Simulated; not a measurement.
# Y2ZrF3: from a guess to a relaxed structure, part 2 of 4

The task: take a trial cell of Y2ZrF3 to zero force and stress.

DFT PBE, scalar-relativistic, plane waves, PAW. The steps go on from the part before.

### 3 Coarse relaxation

Input file input.yaml:

```yaml
crystal:
  lattice:
    - [4.91199768, 0.0, 0.0]
    - [-2.45599884, 4.25391478, 0.0]
    - [0.0, 0.0, 5.62683901]
  atoms:
    - { symbol: "Y", position: [0.33333333, 0.66666667, 0.0] }
    - { symbol: "Y", position: [0.66666667, 0.33333333, 0.0] }
    - { symbol: Zr, position: [0.0, 0.0, 0.0] }
    - { symbol: F, position: [0.5, 0.0, 0.5] }
    - { symbol: F, position: [0.0, 0.5, 0.5] }
    - { symbol: F, position: [0.5, 0.5, 0.5] }
basis:
  ecutwfc: 420
kpoints:
  mp_grid: { grid: [6, 6, 4] }
hamiltonian:
  xc: pbe
scf:
  occupations: { method: gaussian, width: 0.1 }
  lower_state_search: "off"
output:
  forces: true
  stress: true
  eigenvalues: true
relax:
  adjacent_minimum: "off"
  f_tol: 0.04
  max_steps: 70
  cell: { stress_tol: 0.4 }
```

Launch:

```sh
$ dft run input.yaml --threads 1 --pin off --max-ram 2560MiB --backend cpu --events-out ev --progress --plain --runs-dir out
```

What it wrote:

```text
Warning: RAYON_NUM_THREADS=1 ignored (pool sized by the plan → 1); use --threads N
Engine: dft, aarch64-unknown-linux-gnu
Pseudopotentials: kind: paw
Pseudopotential: Y, paw, valence charge 11, recommended cutoff 420 eV (normal), Y.paw
Pseudopotential: Zr, paw, valence charge 12, recommended cutoff 420 eV (normal), Zr.paw
Pseudopotential: F, paw, valence charge 7, recommended cutoff 420 eV (normal), F.paw
Functional definition: PBE
  parameter kappa = 0.804
  parameter beta = 0.06672455060314922
  exchange = pbe_x(kappa = kappa, mu = beta*pi^2/3)
  correlation = pbe_c(beta = beta)
Crystal: 6 atoms, lattice volume = 117.574 Å³
Basis set: ecut = 420 eV, 2317 PW (Γ), exchange–correlation on 72×72×80 points (8 copies of the dense FFT grid, shifted against one another)
Bands: 34, of which v1, the nominal top of the filled ones, is band 28 counted from 1 (27 counted from 0)
Symmetry: 24 space group operations
Space group: P6/mmm (ITA 191), of the structure as read, at distance tolerance 4.9e-5 Å
k-points: 21 of 144
Non-local potential: Y, projectors of the file, l = 0: 3, l = 1: 2, l = 2: 2, l = 3: 1
Non-local potential: Zr, projectors of the file, l = 0: 3, l = 1: 2, l = 2: 2, l = 3: 2
Non-local potential: F, projectors of the file, l = 0: 2, l = 1: 2, l = 2: 1
PAW form: soft (Blöchl's): semilocal exchange-correlation on the pseudo side does not see the compensation charge
PAW one-centre angular grid: Y, 590 points (default); XC on 64 Gauss nodes
PAW one-centre angular grid: Zr, 590 points (default); XC on 64 Gauss nodes
PAW one-centre angular grid: F, 110 points (default); XC on 64 Gauss nodes
Initial density: superposition of atomic densities (neutral atoms: chi_scale 0, normalization atom), corrected by the library's trained network
Initial wavefunctions: pseudopotential atomic-orbital guess
Functional: x = pbe(κ = 0.804, μ = 0.2195149727645171), c = pbe(β = 0.06672455060314922)
SCF iter   1: F=—  HF=-14298.516038 eV  |F-HF|=—  |Δ(HF+E_count)|=         —  Δρ=2.10e-2  dr2=1.14e0  ethr=1.77e-3  ⟨swp⟩=5.5  Hψ=2904  notcnv=0
preconditioner: auto → LDOS  [metal: Δε(μ)=0.008 eV  Ē_g=11.824 eV  σ=0.100 eV  W_gap=0.04  n_scr=22 (ndim 8)  ℏωp=22.5 eV  f_vac=0.068  D(μ)=7.30/eV (n_scr^D=72)  β→1.0]
SCF iter   2: F=—  HF=-14298.490959 eV  |F-HF|=—  |Δ(HF+E_count)|=   2.51e-2  Δρ=5.56e-2  dr2=3.99e0  ethr=1.77e-3  ⟨swp⟩=2.0  Hψ=1007  notcnv=0  defer=19  recentre
SCF iter   3: F=—  HF=-14298.438814 eV  |F-HF|=—  |Δ(HF+E_count)|=   5.21e-2  Δρ=1.72e-2  dr2=6.95e-1  ethr=1.77e-3  ⟨swp⟩=2.0  Hψ=808  notcnv=0  defer=17
SCF iter   4: F=—  HF=-14298.381287 eV  |F-HF|=—  |Δ(HF+E_count)|=   5.75e-2  Δρ=2.04e-3  dr2=4.62e-3  ethr=1.26e-3  ⟨swp⟩=2.0  Hψ=892  notcnv=0  defer=19
SCF iter   5: F=—  HF=-14298.381993 eV  |F-HF|=—  |Δ(HF+E_count)|=   7.06e-4  Δρ=7.56e-4  dr2=4.77e-4  ethr=8.40e-6  ⟨swp⟩=2.0  Hψ=954  notcnv=0  defer=19
SCF iter   6: F=—  HF=-14298.382084 eV  |F-HF|=—  |Δ(HF+E_count)|=   9.06e-5  Δρ=2.69e-4  dr2=1.34e-4  ethr=8.68e-7  ⟨swp⟩=2.2  Hψ=916  notcnv=0  defer=19
SCF iter   7: F=—  HF=-14298.382113 eV  |F-HF|=—  |Δ(HF+E_count)|=   2.93e-5  Δρ=2.23e-4  dr2=7.41e-5  ethr=2.43e-7  ⟨swp⟩=2.0  Hψ=857  notcnv=0  defer=19
SCF iter   8: F=—  HF=-14298.382087 eV  |F-HF|=—  |Δ(HF+E_count)|=   2.67e-5  Δρ=4.86e-5  dr2=4.43e-6  ethr=1.35e-7  ⟨swp⟩=1.0  Hψ=695  notcnv=0  defer=19
SCF iter   9: F=—  HF=-14298.382086 eV  |F-HF|=—  |Δ(HF+E_count)|=   1.18e-7  Δρ=7.28e-5  dr2=8.63e-6  ethr=8.06e-9  ⟨swp⟩=2.0  Hψ=809  notcnv=0  defer=19
SCF iter  10: F=—  HF=-14298.382086 eV  |F-HF|=—  |Δ(HF+E_count)|=   2.44e-7  Δρ=3.88e-5  dr2=2.51e-6  ethr=8.06e-9  ⟨swp⟩=1.2  Hψ=700  notcnv=0  defer=19
SCF iter  11: F=-14298.382086 eV  HF=-14298.382086 eV  |F-HF|=5.78e-8  |Δ(HF+E_count)|=   7.96e-8  Δρ=8.38e-6  dr2=6.95e-8  ethr=1.82e-10  ⟨swp⟩=7.0  Hψ=2832  notcnv=0
SCF 1 converged in 11 iterations: F = -14298.382086 eV  dr2 = 6.95e-8
relax step   1: F+E_penalty+E_count = -14298.38208611 eV  Δ(F+E_penalty+E_count) = +0.000e0 eV  max|allowed force component| = 1.149e-16 eV/Å  Δτ_max = 0.0000 Å  P = +6.633 GPa  Ω = 117.574 Å³  (11 SCF iters, dr2 threshold 1.00e-7 eV, accepted)
Crystal: 6 atoms, lattice volume = 119.549 Å³
Basis set: ecut = 420 eV, 2339 PW (Γ), exchange–correlation on 72×72×80 points (8 copies of the dense FFT grid, shifted against one another)
Initial density: handed on by an earlier stage of this run
Initial wavefunctions: those handed on with the density
iter 1 solved again at ethr=1.51e-3 eV; its pass at ethr=3.10e-3 eV (dr2=8.32e-1 eV) is discarded
SCF iter   1: F=—  HF=-14301.310930 eV  |F-HF|=—  |Δ(HF+E_count)|=         —  Δρ=2.13e-2  dr2=8.31e-1  ethr=1.51e-3  ⟨swp⟩=1.0  Hψ=4005  notcnv=0
preconditioner: auto → LDOS  [metal: Δε(μ)=0.044 eV  Ē_g=4.007 eV  σ=0.100 eV  W_gap=0.24  n_scr=22 (ndim 8)  ℏωp=17.0 eV  f_vac=0.054  D(μ)=6.73/eV (n_scr^D=70)  β→1.0]
SCF iter   2: F=—  HF=-14301.123971 eV  |F-HF|=—  |Δ(HF+E_count)|=   1.87e-1  Δρ=7.83e-3  dr2=6.50e-2  ethr=1.51e-3  ⟨swp⟩=2.3  Hψ=1121  notcnv=0
SCF iter   3: F=—  HF=-14301.129599 eV  |F-HF|=—  |Δ(HF+E_count)|=   5.63e-3  Δρ=6.34e-3  dr2=4.65e-2  ethr=1.18e-4  ⟨swp⟩=2.0  Hψ=1301  notcnv=0  defer=18
SCF iter   4: F=—  HF=-14301.125615 eV  |F-HF|=—  |Δ(HF+E_count)|=   3.98e-3  Δρ=1.63e-3  dr2=5.11e-3  ethr=8.46e-5  ⟨swp⟩=2.0  Hψ=912  notcnv=0  defer=18
SCF iter   5: F=—  HF=-14301.125834 eV  |F-HF|=—  |Δ(HF+E_count)|=   2.19e-4  Δρ=7.54e-4  dr2=1.48e-3  ethr=9.30e-6  ⟨swp⟩=2.6  Hψ=972  notcnv=0  defer=18
SCF iter   6: F=—  HF=-14301.125727 eV  |F-HF|=—  |Δ(HF+E_count)|=   1.06e-4  Δρ=2.92e-4  dr2=1.87e-4  ethr=2.69e-6  ⟨swp⟩=2.0  Hψ=810  notcnv=0  defer=18
SCF iter   7: F=—  HF=-14301.125721 eV  |F-HF|=—  |Δ(HF+E_count)|=   6.57e-6  Δρ=9.41e-5  dr2=9.04e-6  ethr=3.39e-7  ⟨swp⟩=2.0  Hψ=849  notcnv=0  defer=19
SCF iter   8: F=—  HF=-14301.125723 eV  |F-HF|=—  |Δ(HF+E_count)|=   2.42e-6  Δρ=2.31e-5  dr2=6.60e-7  ethr=1.64e-8  ⟨swp⟩=2.0  Hψ=1255  notcnv=0  defer=19
SCF iter   9: F=-14301.125724 eV  HF=-14301.125724 eV  |F-HF|=3.87e-8  |Δ(HF+E_count)|=   7.41e-7  Δρ=5.23e-6  dr2=2.72e-8  ethr=1.09e-9  ⟨swp⟩=8.4  Hψ=2917  notcnv=0
SCF 2 converged in 9 iterations: F = -14301.125724 eV  dr2 = 2.72e-8
relax step   2: F+E_penalty+E_count = -14301.12572382 eV  Δ(F+E_penalty+E_count) = -2.744e0 eV  max|allowed force component| = 2.313e-17 eV/Å  Δτ_max = 0.0000 Å  P = +2.258 GPa  Ω = 119.549 Å³  energy of the carried Pulay correction = -6.697e-3 eV  (9 SCF iters, dr2 threshold 6.00e-7 eV, accepted)
Crystal: 6 atoms, lattice volume = 118.576 Å³
Basis set: ecut = 420 eV, 2327 PW (Γ), exchange–correlation on 72×72×80 points (8 copies of the dense FFT grid, shifted against one another)
iter 1 solved again at ethr=1.34e-4 eV; its pass at ethr=3.10e-3 eV (dr2=7.37e-2 eV) is discarded
SCF iter   1: F=—  HF=-14303.254902 eV  |F-HF|=—  |Δ(HF+E_count)|=         —  Δρ=6.54e-3  dr2=7.42e-2  ethr=1.34e-4  ⟨swp⟩=1.1  Hψ=4018  notcnv=0
preconditioner: auto → LDOS  [metal: Δε(μ)=0.009 eV  Ē_g=3.971 eV  σ=0.100 eV  W_gap=0.05  n_scr=20 (ndim 8)  ℏωp=17.1 eV  f_vac=0.048  D(μ)=8.27/eV (n_scr^D=82)  β→1.0]
SCF iter   2: F=—  HF=-14303.252165 eV  |F-HF|=—  |Δ(HF+E_count)|=   2.74e-3  Δρ=3.69e-3  dr2=1.59e-2  ethr=1.34e-4  ⟨swp⟩=2.0  Hψ=1033  notcnv=0
SCF iter   3: F=—  HF=-14303.253575 eV  |F-HF|=—  |Δ(HF+E_count)|=   1.41e-3  Δρ=1.88e-3  dr2=1.09e-2  ethr=2.88e-5  ⟨swp⟩=2.0  Hψ=1040  notcnv=0
SCF iter   4: F=—  HF=-14303.252397 eV  |F-HF|=—  |Δ(HF+E_count)|=   1.18e-3  Δρ=9.57e-4  dr2=2.02e-3  ethr=1.98e-5  ⟨swp⟩=1.9  Hψ=780  notcnv=0
SCF iter   5: F=—  HF=-14303.252179 eV  |F-HF|=—  |Δ(HF+E_count)|=   2.18e-4  Δρ=4.09e-4  dr2=2.32e-4  ethr=3.68e-6  ⟨swp⟩=2.0  Hψ=941  notcnv=0
SCF iter   6: F=—  HF=-14303.252206 eV  |F-HF|=—  |Δ(HF+E_count)|=   2.76e-5  Δρ=1.11e-4  dr2=2.32e-5  ethr=4.22e-7  ⟨swp⟩=2.0  Hψ=974  notcnv=0
SCF iter   7: F=—  HF=-14303.252214 eV  |F-HF|=—  |Δ(HF+E_count)|=   7.12e-6  Δρ=3.53e-5  dr2=1.08e-6  ethr=4.22e-8  ⟨swp⟩=2.0  Hψ=958  notcnv=0
SCF iter   8: F=-14303.252214 eV  HF=-14303.252214 eV  |F-HF|=6.02e-8  |Δ(HF+E_count)|=   5.68e-7  Δρ=9.05e-6  dr2=1.11e-7  ethr=1.09e-9  ⟨swp⟩=5.8  Hψ=3091  notcnv=0
SCF 3 converged in 8 iterations: F = -14303.252214 eV  dr2 = 1.11e-7
relax step   3: F+E_penalty+E_count = -14303.25221422 eV  Δ(F+E_penalty+E_count) = -2.126e0 eV  max|allowed force component| = 2.005e-17 eV/Å  Δτ_max = 0.0000 Å  P = -0.212 GPa  Ω = 118.576 Å³  energy of the carried Pulay correction = -7.024e-3 eV  (8 SCF iters, dr2 threshold 6.00e-7 eV, accepted)
[... from here on, the SCF cycles and remarks between the steps are left out ...]
relax step   4: F+E_penalty+E_count = -14304.93879262 eV  Δ(F+E_penalty+E_count) = -1.687e0 eV  max|allowed force component| = 1.812e-17 eV/Å  Δτ_max = 0.0000 Å  P = -1.409 GPa  Ω = 115.785 Å³  energy of the carried Pulay correction = -3.306e-3 eV  (8 SCF iters, dr2 threshold 6.00e-7 eV, accepted)
relax step   5: F+E_penalty+E_count = -14306.34020186 eV  Δ(F+E_penalty+E_count) = -1.401e0 eV  max|allowed force component| = 6.669e-17 eV/Å  Δτ_max = 0.0000 Å  P = -1.769 GPa  Ω = 111.969 Å³  energy of the carried Pulay correction = +2.925e-3 eV  (8 SCF iters, dr2 threshold 6.00e-7 eV, accepted)
relax step   6: F+E_penalty+E_count = -14307.55676172 eV  Δ(F+E_penalty+E_count) = -1.217e0 eV  max|allowed force component| = 1.850e-17 eV/Å  Δτ_max = 0.0000 Å  P = -1.340 GPa  Ω = 107.732 Å³  energy of the carried Pulay correction = +1.052e-2 eV  (8 SCF iters, dr2 threshold 6.00e-7 eV, accepted)
relax step   7: F+E_penalty+E_count = -14308.44923846 eV  Δ(F+E_penalty+E_count) = -8.925e-1 eV  max|allowed force component| = 3.354e-17 eV/Å  Δτ_max = 0.0000 Å  P = +0.335 GPa  Ω = 103.150 Å³  energy of the carried Pulay correction = +1.930e-2 eV  (8 SCF iters, dr2 threshold 6.00e-7 eV, accepted)
relax step   8: F+E_penalty+E_count = -14308.82431363 eV  Δ(F+E_penalty+E_count) = -3.751e-1 eV  max|allowed force component| = 4.086e-17 eV/Å  Δτ_max = 0.0000 Å  P = +2.669 GPa  Ω = 99.462 Å³  energy of the carried Pulay correction = +2.618e-2 eV  (9 SCF iters, dr2 threshold 6.00e-7 eV, accepted)
relax step   9: F+E_penalty+E_count = -14308.82874537 eV  Δ(F+E_penalty+E_count) = -4.432e-3 eV  max|allowed force component| = 1.465e-17 eV/Å  Δτ_max = 0.0000 Å  P = -1.608 GPa  Ω = 103.706 Å³  energy of the carried Pulay correction = +1.561e-2 eV  (8 SCF iters, dr2 threshold 6.00e-7 eV, accepted)
relax step  10: F+E_penalty+E_count = -14308.84162396 eV  Δ(F+E_penalty+E_count) = -1.288e-2 eV  max|allowed force component| = 3.662e-17 eV/Å  Δτ_max = 0.0000 Å  P = +0.051 GPa  Ω = 101.962 Å³  energy of the carried Pulay correction = +1.986e-2 eV  (7 SCF iters, dr2 threshold 6.00e-7 eV, accepted)
relax step  11: F+E_penalty+E_count = -14309.10178300 eV  Δ(F+E_penalty+E_count) = -2.602e-1 eV  max|allowed force component| = 2.737e-17 eV/Å  Δτ_max = 0.0000 Å  P = +2.991 GPa  Ω = 101.962 Å³  stress off target by 4.50e0 GPa  SCF on the basis re-selected at this cell (its energy is not comparable with the rows above)  (7 SCF iters)
relax step  12: F+E_penalty+E_count = -14309.15673823 eV  Δ(F+E_penalty+E_count) = -5.496e-2 eV  max|allowed force component| = 1.465e-17 eV/Å  Δτ_max = 0.0000 Å  P = +0.935 GPa  Ω = 104.813 Å³  energy of the carried Pulay correction = -6.180e-3 eV  (8 SCF iters, dr2 threshold 6.00e-7 eV, accepted)
relax step  13: F+E_penalty+E_count = -14309.15678195 eV  Δ(F+E_penalty+E_count) = -4.373e-5 eV  max|allowed force component| = 1.812e-17 eV/Å  Δτ_max = 0.0000 Å  P = -0.252 GPa  Ω = 106.490 Å³  energy of the carried Pulay correction = -9.688e-3 eV  (7 SCF iters, dr2 threshold 6.00e-7 eV, accepted)
iter 1 solved again at ethr=5.36e-8 eV; its pass at ethr=3.10e-3 eV (dr2=2.95e-5 eV) is discarded
SCF iter   1: F=—  HF=-14309.171298 eV  |F-HF|=—  |Δ(HF+E_count)|=         —  Δρ=4.75e-4  dr2=3.64e-5  ethr=5.36e-8  ⟨swp⟩=3.1  Hψ=5041  notcnv=0
preconditioner: auto → Kerker (q_TF=auto, 2.444 Å⁻¹)  [metal: Δε(μ)=0.024 eV  Ē_g=6.900 eV  σ=0.100 eV  W_gap=0.13  n_scr=26 (ndim 8)  ℏωp=18.0 eV  f_vac=0.000  D(μ)=8.30/eV (n_scr^D=106)]
SCF iter   2: F=—  HF=-14309.171167 eV  |F-HF|=—  |Δ(HF+E_count)|=   1.31e-4  Δρ=2.08e-4  dr2=9.66e-6  ethr=5.36e-8  ⟨swp⟩=2.0  Hψ=1106  notcnv=0
SCF iter   3: F=—  HF=-14309.171187 eV  |F-HF|=—  |Δ(HF+E_count)|=   1.97e-5  Δρ=9.80e-5  dr2=1.68e-6  ethr=1.76e-8  ⟨swp⟩=2.0  Hψ=803  notcnv=0
SCF iter   4: F=—  HF=-14309.171193 eV  |F-HF|=—  |Δ(HF+E_count)|=   6.36e-6  Δρ=3.55e-6  dr2=1.15e-8  ethr=3.05e-9  ⟨swp⟩=2.0  Hψ=1115  notcnv=0
SCF iter   5: F=-14309.171193 eV  HF=-14309.171193 eV  |F-HF|=6.17e-10  |Δ(HF+E_count)|=   8.64e-9  Δρ=1.35e-6  dr2=2.33e-9  ethr=6.98e-12  ⟨swp⟩=4.5  Hψ=2301  notcnv=0
SCF 14 converged in 5 iterations: F = -14309.171193 eV  dr2 = 2.33e-9
relax step  14: F+E_penalty+E_count = -14309.17119309 eV  Δ(F+E_penalty+E_count) = -1.441e-2 eV  max|allowed force component| = 1.388e-17 eV/Å  Δτ_max = 0.0000 Å  P = +0.012 GPa  Ω = 106.490 Å³  stress off target by 1.38e-2 GPa  SCF on the basis re-selected at this cell (its energy is not comparable with the rows above)  (5 SCF iters)
basis re-selected at this cell: Δ(F+E_penalty+E_count) = -1.441e-2 eV, ΔP = +0.264 GPa vs the last step (what re-selecting the basis moved, of the pressure what is left beyond the Pulay correction that the steps carried, after the strain that the cell walked since its last selection, with what the two solves' SCF thresholds leave and, on support functions, any second-order correction that the steps lacked; it is no measure of the basis error at this ecutwfc). This SCF's stress stands 1.38e-2 GPa from its target on what of the cell is left free (relax.cell.stress_tol is 4.00e-1 GPa) and its largest allowed force component is 1.39e-17 eV/Å (relax.f_tol is 4.00e-2 eV/Å): within both
SCF converged after 5 iterations
Free energy (F): -14309.171193 eV
Harris-Foulkes:  -14309.171193 eV  (|F-HF|=6.17e-10)
Internal energy: -14309.129683 eV  (E = F + TS)
E sigma→0 (E₀):  -14309.150438 eV
Entropy (-TS):   -0.041510 eV (-6.918 meV/atom)
Fermi energy:    11.315854 eV
--- Per-component energies (eV) ---
  E_band       = -389.618633
  E_kinetic    = 1563.725250
  E_local      = -3511.099094  (includes V_loc(G=0)·N_el)
  E_nonlocal   = 403.355301
  E_hartree    = 1217.730560
  E_xc         = -747.706193
  E_vxc        = -895.956264  (∫ρ·V_xc dr)
  E_paw        = -9206.352147  (= ΣΔE_a)
  E_vpaw       = -385.111806  (= ΣTr[D̂ρ^β])
  E_aug_tail   = 0.006233  (compensation charges beyond the density's cutoff)
  E_ewald      = -4028.789594
  E_smearing   = -0.041510  (= −TS)
  E_closure    = -0.000000  (closes the sum)
  Σ components = -14309.171193   (vs F -14309.171193, Δ=0.00e0)
--- Forces (eV/Å), atoms counted from 1 ---
  atom   1  Y      0.00000000    -0.00000000     0.00000000
  atom   2  Y     -0.00000000     0.00000000    -0.00000000
  atom   3  Zr    -0.00000000    -0.00000000     0.00000000
  atom   4  F      0.00000000     0.00000000     0.00000000
  atom   5  F     -0.00000000     0.00000000     0.00000000
  atom   6  F      0.00000000     0.00000000     0.00000000
  max |Σ_I F_I| component: 1.05e-30 eV/Å
--- Stress (GPa, compression-positive) ---
        0.013812       0.000000      -0.000000
        0.000000       0.013812       0.000000
       -0.000000       0.000000       0.009362
  P = ⅓ Tr σ = 0.0123 GPa (0.123 kbar)
--- Band table (eV; the first three rows and the last of 21) ---
  k-point 0: bands = ["-37.8920", "-32.1903", "-32.1012", "-16.0356", "-15.8891", "-15.8891", "-14.6584", "-14.6584", "-14.5512", "-12.2467", "-12.0964", "-11.9461", "-11.9461", "-11.8575", "-11.8575", "2.3076", "3.4764", "3.4764", "3.7474", "3.7474", "4.0792", "4.6884", "4.6884", "4.9945", "7.8188", "10.1689", "11.5734", "11.5734", "12.1799", "12.1799", "12.5206", "12.5206", "12.5669", "12.8690"]
  k-point 1: bands = ["-37.8884", "-32.1789", "-32.0929", "-16.0998", "-15.8828", "-15.8828", "-14.9225", "-14.5020", "-14.5020", "-12.2451", "-12.0893", "-12.0893", "-11.9267", "-11.9267", "-11.8210", "2.8208", "3.4554", "3.5781", "3.5781", "3.6346", "3.6346", "4.6615", "4.6615", "5.0203", "8.7019", "11.0338", "11.7549", "11.7549", "11.9321", "11.9321", "12.1880", "12.1880", "13.2012", "13.2012"]
  k-point 2: bands = ["-37.8848", "-32.1675", "-32.0846", "-16.1644", "-15.8765", "-15.8765", "-15.2119", "-14.3117", "-14.3117", "-12.3884", "-12.3536", "-12.3536", "-11.9071", "-11.9071", "-11.4738", "2.9518", "3.3550", "3.3868", "3.3868", "3.7969", "3.7969", "4.6779", "4.6779", "5.0461", "9.5672", "11.6788", "11.6788", "11.8625", "11.8625", "12.0292", "12.0292", "12.5624", "13.3367", "13.3367"]
  k-point 20: bands = ["-37.8846", "-32.1266", "-32.1266", "-16.1557", "-15.8744", "-15.8744", "-14.8429", "-14.8429", "-14.3114", "-12.4027", "-12.1277", "-12.1277", "-11.8682", "-11.8543", "-11.8543", "3.4142", "3.4142", "3.5897", "3.5897", "3.7909", "3.9268", "4.0650", "4.5934", "4.5934", "9.7008", "10.6464", "10.6464", "11.2804", "11.2804", "12.7416", "12.8915", "12.8915", "14.0265", "14.8592"]
--- Relaxed structure (12 steps of the walk, 12 accepted, 2 SCFs on fresh bases) ---
  F+E_penalty+E_count = -14309.17119309 eV   max|allowed force component| = 1.388e-17 eV/Å   (the final SCF, on the basis selected at the relaxed cell)
  cell:  # Å, volume = 106.4903 Å³
    - [5.76049011182822, -3.862111655355836e-34, -1.2873705517852787e-34]
    - [-2.88024505591411, 4.988730775092299, -8.832927340512711e-34]
    - [1.4747211436347908e-34, -1.2535129720895722e-33, 3.705615679861351]
  atoms:
    - { symbol: Y, position: [0.33333333333333337, 0.6666666666666667, -3.290320070965163e-35] }
    - { symbol: Y, position: [0.6666666666666667, 0.33333333333333337, -5.037595729124161e-36] }
    - { symbol: Zr, position: [1.42742030417211e-34, 3.5439319376942714e-35, 6.293147263676356e-35] }
    - { symbol: F, position: [0.5, 7.558488604569453e-35, 0.5] }
    - { symbol: F, position: [5.001691924806026e-35, 0.5, 0.5] }
    - { symbol: F, position: [0.5, 0.5, 0.5] }
```

Wall time 88 s (1 thread of Arm Neoverse V1, shared host); peak memory 0.42 GiB.

Relaxation path:

```
step  E - E(step 1) (eV/cell)  largest force component (eV/Å)  pressure (GPa)  volume (Å³)
   1                   0.0000                          0.0000            6.63       117.57
   2                  -2.7436                          0.0000            2.26       119.55
   3                  -4.8701                          0.0000           -0.21       118.58
   4                  -6.5567                          0.0000           -1.41       115.78
   5                  -7.9581                          0.0000           -1.77       111.97
   6                  -9.1747                          0.0000           -1.34       107.73
   7                 -10.0672                          0.0000            0.34       103.15
   8                 -10.4422                          0.0000            2.67        99.46
   9                 -10.4467                          0.0000           -1.61       103.71
  10                 -10.4595                          0.0000            0.05       101.96
  11                 -10.7197                          0.0000            2.99       101.96
  12                 -10.7747                          0.0000            0.93       104.81
  13                 -10.7747                          0.0000           -0.25       106.49
  14                 -10.7891                          0.0000            0.01       106.49
```

Step 1 is the start. Steps 11, 14 each repeat the geometry before them on a plane-wave basis chosen anew, so the energy can jump there without any move.

|  | before | after | change |
| --- | --- | --- | --- |
| a (Å) | 4.912 | 5.760 | +17.3 % |
| b (Å) | 4.912 | 5.760 | +17.3 % |
| c (Å) | 5.627 | 3.706 | -34.1 % |
| volume (Å³/atom) | 19.60 | 17.75 | -9.4 % |
| shortest distance (Å) | 2.456 | 2.490 | +1.4 % |
| space group (0.01 Å) | P6/mmm | P6/mmm | same |

Forces and stress were held to the start's 24 operations: a distortion of lower symmetry was not tested.

(Continued in part 3 of 4.)
